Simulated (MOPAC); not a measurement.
**PM6-D3H4 run of CH7AlGe (SMILES [CH3][AlH][GeH3])**

Aim: the vertical ionisation energy of CH7AlGe at PM6-D3H4, from 2 runs. 

The results are computed with MOPAC 23.2.5.

5 further runs of the same task are left out: 5 set aside as unsound or not needed.

## (1) The structure to begin with

The species is CH7AlGe (10 atoms), meant as a singlet with charge 0. SMILES: `[CH3][AlH][GeH3]`. Geometry: optimised at PM6-D3H4.

Bond lengths: C1–Al2 1.956 Å, Al2–Ge3 2.214 Å, C1–H4 1.108 Å, C1–H5 1.106 Å, C1–H6 1.108 Å, Al2–H7 1.573 Å, Ge3–H8 1.531 Å, Ge3–H9 1.529 Å, Ge3–H10 1.531 Å. Some angles: C1–Al2–Ge3 120.3°, C1–Al2–H7 117.2°, Ge3–Al2–H7 122.5°, Al2–C1–H4 108.1°, Al2–C1–H5 109.0°, Al2–C1–H6 108.4°, Al2–Ge3–H8 106.9°, Al2–Ge3–H9 107.4°, Al2–Ge3–H10 106.9°, H4–C1–H5 110.7°.

## (2) Vibrational wavenumbers at PM6-D3H4

calc.mop reads:

```
THERMO(298,398,100) FORCE PM6-D3H4 THREADS=1 AUX(PRECISION=6)
PM6-D3H4 frequencies

C     -1.217763 +1     1.135155 +1    -0.701829 +1
Al     0.313068 +1    -0.081250 +1    -0.745229 +1
Ge     1.017595 +1    -1.058963 +1     1.111599 +1
H     -0.955542 +1     1.996247 +1    -0.055830 +1
H     -1.438842 +1     1.472970 +1    -1.731606 +1
H     -2.082784 +1     0.592198 +1    -0.273313 +1
H      1.001544 +1    -0.319475 +1    -2.138793 +1
H      0.916918 +1    -2.569317 +1     0.885141 +1
H      0.112322 +1    -0.585397 +1     2.249606 +1
H      2.472803 +1    -0.630710 +1     1.315654 +1
```

Run with:

```console
$ mopac calc.mop
```

calc.out, cut to the lines that bear on the results:

```text
MOPAC v23.2.5
PM6-D3H4 CALCULATION RESULTS
[...]
           Empirical Formula: C H7 Al Ge  =    10 atoms
      MOLECULAR POINT GROUP   :   Cs
[...]
 DIPOLE           X         Y         Z       TOTAL
 POINT-CHG.     0.399    -0.209    -0.004     0.451
 HYBRID        -0.186     0.491    -0.002     0.525
 SUM            0.213     0.282    -0.006     0.353
          GRADIENT NORM =   0.04494
[...]
         ENERGY IS NOT MEANINGFULL. ZERO POINT ENERGY PRINTED
[...]
 FREQUENCY           -35.61         Ge 3 -- H  8         +20.8% (-99.9%)      0.4%
[...]
 FREQUENCY           161.21         C  1 -- Al 2         +27.4% (383.7%)      2.0%
[...]
 FREQUENCY          2573.14         Al 2 -- H  7         +99.5% (100.0%)    100.0%
[...]
 FREQUENCY          2659.45         C  1 -- H  6         +49.3% ( 72.9%)     96.2%
[...]
 FREQUENCY          2686.59         C  1 -- H  5         +59.3% ( 79.6%)     99.2%
[...]
 FREQUENCY          2843.27         C  1 -- H  5         +40.9% ( 60.1%)     98.5%
[...]
   TEMP. (K)   PARTITION FUNCTION   H.O.F.    ENTHALPY  HEAT CAPACITY ENTROPY
                                   KCAL/MOL   CAL/MOLE    CAL/K/MOL  CAL/K/MOL
 298.00  VIB.     0.3166D+02                  2196.7792    15.4681    14.2375
         ROT.     0.1012D+06                   888.2803     2.9808    25.8840
         INT.     0.3205D+07                  3085.0595    18.4489    40.1215
         TRA.     0.1249D+28                  1480.4672     4.9680    40.2252
         TOT.                      -16.447    4565.5267    23.4169    80.3467
 298.00  VIB.     0.3166D+02                  2196.7792    15.4681    14.2375
         ROT.     0.1012D+06                   888.2803     2.9808    25.8840
[...]
           FORCE CONSTANT IN CARTESIAN COORDINATES (Millidynes/A)
    ATOM   CHEMICAL       X               Y               Z
   NUMBER   SYMBOL  FORCE CONSTANT  FORCE CONSTANT  FORCE CONSTANT
      1       C        6.130835        6.018212        5.707978
      2      Al        6.242062        6.254186        1.222512
      3      Ge        4.464532        4.853834        4.107416
      4       H        0.949215        1.401196        3.016496
      5       H        1.053697        3.834361        0.644294
      6       H        0.948959        1.400152        3.017796
      7       H        1.021375        3.076825        0.109841
      8       H        1.150902        0.226622        2.166862
      9       H        1.512995        1.835758        0.240675
     10       H        1.150549        0.226647        2.167191
[...]
 * JOB ENDED NORMALLY *
[...]
```

It took 0.1 s on 1 thread of Intel Xeon 6975P-C (Granite Rapids), shared host.

## (3) The doublet cation: a single-point energy at PM6-D3H4

run.mop reads:

```
PM6-D3H4 1SCF DOUBLET CHARGE=1 DISP AUX(PRECISION=6) T=10M THREADS=1
PM6-D3H4 energy

C -1.217763 1 1.135155 1 -0.701829 1
Al 0.313068 1 -0.081250 1 -0.745229 1
Ge 1.017595 1 -1.058963 1 1.111599 1
H -0.955542 1 1.996247 1 -0.055830 1
H -1.438842 1 1.472970 1 -1.731606 1
H -2.082784 1 0.592198 1 -0.273313 1
H 1.001544 1 -0.319475 1 -2.138793 1
H 0.916918 1 -2.569317 1 0.885141 1
H 0.112322 1 -0.585397 1 2.249606 1
H 2.472803 1 -0.630710 1 1.315654 1
```

Run with:

```console
$ mopac run.mop
```

run.out, cut to the lines that bear on the results:

```text
MOPAC v23.2.5
PM6-D3H4 CALCULATION RESULTS
[...]
           Empirical Formula: C H7 Al Ge  =    10 atoms
      MOLECULAR POINT GROUP   :   Cs
[...]
     SCF FIELD WAS ACHIEVED
[...]
                              SUM =        217.61530 KCAL/MOL = FINAL HEAT OF FORMATION
          TOTAL ENERGY            =       -339.97243 EV
          ELECTRONIC ENERGY       =      -1063.04254 EV
          CORE-CORE REPULSION     =        723.07011 EV
          COSMO AREA              =        130.15 SQUARE ANGSTROMS
          COSMO VOLUME            =        123.47 CUBIC ANGSTROMS
          IONIZATION POTENTIAL    =         15.418684 EV
          ALPHA SOMO LUMO (EV)    =        -15.505 -4.275
          BETA  SOMO LUMO (EV)    =        -15.419 -9.884
          NO. OF ALPHA ELECTRONS  =          9
          NO. OF BETA  ELECTRONS  =          8
          MOLECULAR WEIGHT        =        118.6378         POINT GROUP:  Cs
[...]
              NET ATOMIC CHARGES AND DIPOLE CONTRIBUTIONS
  ATOM NO.   TYPE          CHARGE      No. of ELECS.   s-Pop       p-Pop       d-Pop
    1          C          -0.453371        4.4534     1.16346     3.28991
    2         Al           0.708184        2.2918     1.05884     1.18794     0.04504
    3         Ge          -0.394579        4.3946     1.25403     3.14055
    4          H           0.213985        0.7860     0.78601
    5          H           0.234509        0.7655     0.76549
    6          H           0.212627        0.7874     0.78737
    7          H          -0.070967        1.0710     1.07097
    8          H           0.194392        0.8056     0.80561
    9          H           0.160722        0.8393     0.83928
   10          H           0.194498        0.8055     0.80550
 DIPOLE           X         Y         Z       TOTAL
 POINT-CHG.    -2.772     2.894    -3.001     5.006
 HYBRID        -0.383     0.256     0.232     0.516
 SUM           -3.155     3.150    -2.769     5.248
[...]
                    (S**2)  =    0.758112
[...]
 * JOB ENDED NORMALLY *
[...]
```

It took 0.04 s on 1 thread of Intel Xeon 6975P-C (Granite Rapids), shared host.

## (4) Outcome

Level: PM6-D3H4.

| quantity | value |
| --- | --- |
| run 2, PM6-D3H4: heat of formation | -16.4 kcal/mol |
| run 2, PM6-D3H4: lowest harmonic wavenumber | 36i cm⁻¹ (imaginary) |
| run 2, PM6-D3H4: highest harmonic wavenumber | 2843 cm⁻¹ |
| doublet cation: total energy | -12.49376 Eh |
| doublet cation: HOMO energy (over α and β) | -15.42 eV |
| doublet cation: LUMO energy (over α and β) | -9.88 eV |
| doublet cation: dispersion energy | -1.98 kJ/mol |
| doublet cation: heat of formation | 217.6 kcal/mol |
| doublet cation: ⟨S²⟩ | 0.758 |
| vertical ionisation energy (to the doublet cation) | 10.150 eV |

Removing an electron at fixed nuclei costs 10.15 eV (234 kcal/mol). 1 mode is imaginary (lowest 36i cm⁻¹); so small a value may be numerical noise or a very soft motion.
